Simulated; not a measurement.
# LaFe4Sb12: the cost of one run

Method: DFT PBE, scalar-relativistic, plane waves, PAW.

### Step 1. The system as given

It takes space group Im-3 (No. 204, cubic). The conventional cell has a = 9.190 Å, b = 9.190 Å, c = 9.190 Å, α = 90.00°, β = 90.00°, γ = 90.00°. La (site symmetry m-3) has 12 Sb at 3.42 Å as nearest neighbours. Fe (site symmetry -3) is surrounded by 6 Sb at 2.56 Å. Sb (site symmetry m) is surrounded by 2 Fe at 2.56 Å.

Coordinates:

```cif
data_structure
_symmetry_space_group_name_H-M 'P 1'
_symmetry_Int_Tables_number 1
_cell_length_a 7.9590
_cell_length_b 7.9590
_cell_length_c 7.9590
_cell_angle_alpha 109.471
_cell_angle_beta 109.471
_cell_angle_gamma 109.471
_cell_volume 388.11
loop_
_atom_site_label
_atom_site_type_symbol
_atom_site_fract_x
_atom_site_fract_y
_atom_site_fract_z
_atom_site_occupancy
La1 La 0.00000 0.00000 0.00000 1
Fe1 Fe 0.50000 0.50000 0.50000 1
Fe2 Fe 0.50000 0.00000 0.00000 1
Fe3 Fe 0.00000 0.50000 0.00000 1
Fe4 Fe 0.00000 0.00000 0.50000 1
Sb1 Sb 0.17227 0.83721 0.33507 1
Sb2 Sb 0.16279 0.33507 0.49786 1
Sb3 Sb 0.66493 0.82773 0.16279 1
Sb4 Sb 0.66493 0.50214 0.83721 1
Sb5 Sb 0.50214 0.83721 0.66493 1
Sb6 Sb 0.82773 0.16279 0.66493 1
Sb7 Sb 0.33507 0.17227 0.83721 1
Sb8 Sb 0.83721 0.33507 0.17227 1
Sb9 Sb 0.49786 0.16279 0.33507 1
Sb10 Sb 0.33507 0.49786 0.16279 1
Sb11 Sb 0.16279 0.66493 0.82773 1
Sb12 Sb 0.83721 0.66493 0.50214 1
```

An earlier run at PBE left this cell at 22.830 Å³/atom and 0.00 GPa (6×6×6 mesh).

### Step 2. Ferrimagnetic, in the cell as typed

Input file input.yaml:

```yaml
crystal:
  lattice:
    - [-4.5951279357, 4.5951279357, 4.5951279357]
    - [4.5951279357, -4.5951279357, 4.5951279357]
    - [4.5951279357, 4.5951279357, -4.5951279357]
  atoms:
    - { symbol: La, position: [0.0, 0.0, 0.0] }
    - { symbol: Fe, position: [0.5, 0.5, 0.5], spin: 2.5 }
    - { symbol: Fe, position: [0.5, 0.0, 0.0], spin: 2.5 }
    - { symbol: Fe, position: [0.0, 0.5, 0.0], spin: 2.5 }
    - { symbol: Fe, position: [0.0, 0.0, 0.5], spin: -2.5 }
    - { symbol: Sb, position: [0.1722733327, 0.8372065265, 0.3350668062] }
    - { symbol: Sb, position: [0.1627934735, 0.3350668062, 0.4978602798] }
    - { symbol: Sb, position: [0.6649331938, 0.8277266673, 0.1627934735] }
    - { symbol: Sb, position: [0.6649331938, 0.5021397202, 0.8372065265] }
    - { symbol: Sb, position: [0.5021397202, 0.8372065265, 0.6649331938] }
    - { symbol: Sb, position: [0.8277266673, 0.1627934735, 0.6649331938] }
    - { symbol: Sb, position: [0.3350668062, 0.1722733327, 0.8372065265] }
    - { symbol: Sb, position: [0.8372065265, 0.3350668062, 0.1722733327] }
    - { symbol: Sb, position: [0.4978602798, 0.1627934735, 0.3350668062] }
    - { symbol: Sb, position: [0.3350668062, 0.4978602798, 0.1627934735] }
    - { symbol: Sb, position: [0.1627934735, 0.6649331938, 0.8277266673] }
    - { symbol: Sb, position: [0.8372065265, 0.6649331938, 0.5021397202] }
basis:
  ecutwfc: 420
  ecutrho_ratio: 4
kpoints:
  mp_grid: { grid: [6, 6, 6] }
hamiltonian:
  xc: pbe
scf:
  occupations: { method: gaussian, width: 0.05 }
  lower_state_search: "off"
output:
  forces: true
  stress: true
  eigenvalues: true
  populations: true
magnetization:
  spin_polarized: true
```

Command:

```bash
$ dft run input.yaml --threads 8 --pin off --max-ram 22528MiB --backend cpu --events-out ev --progress --plain --runs-dir out
```

Q: Estimate wall time and peak memory on 8 threads of Arm Neoverse V1, shared host.

About 2.9 min, with a peak of 4.6 GiB.
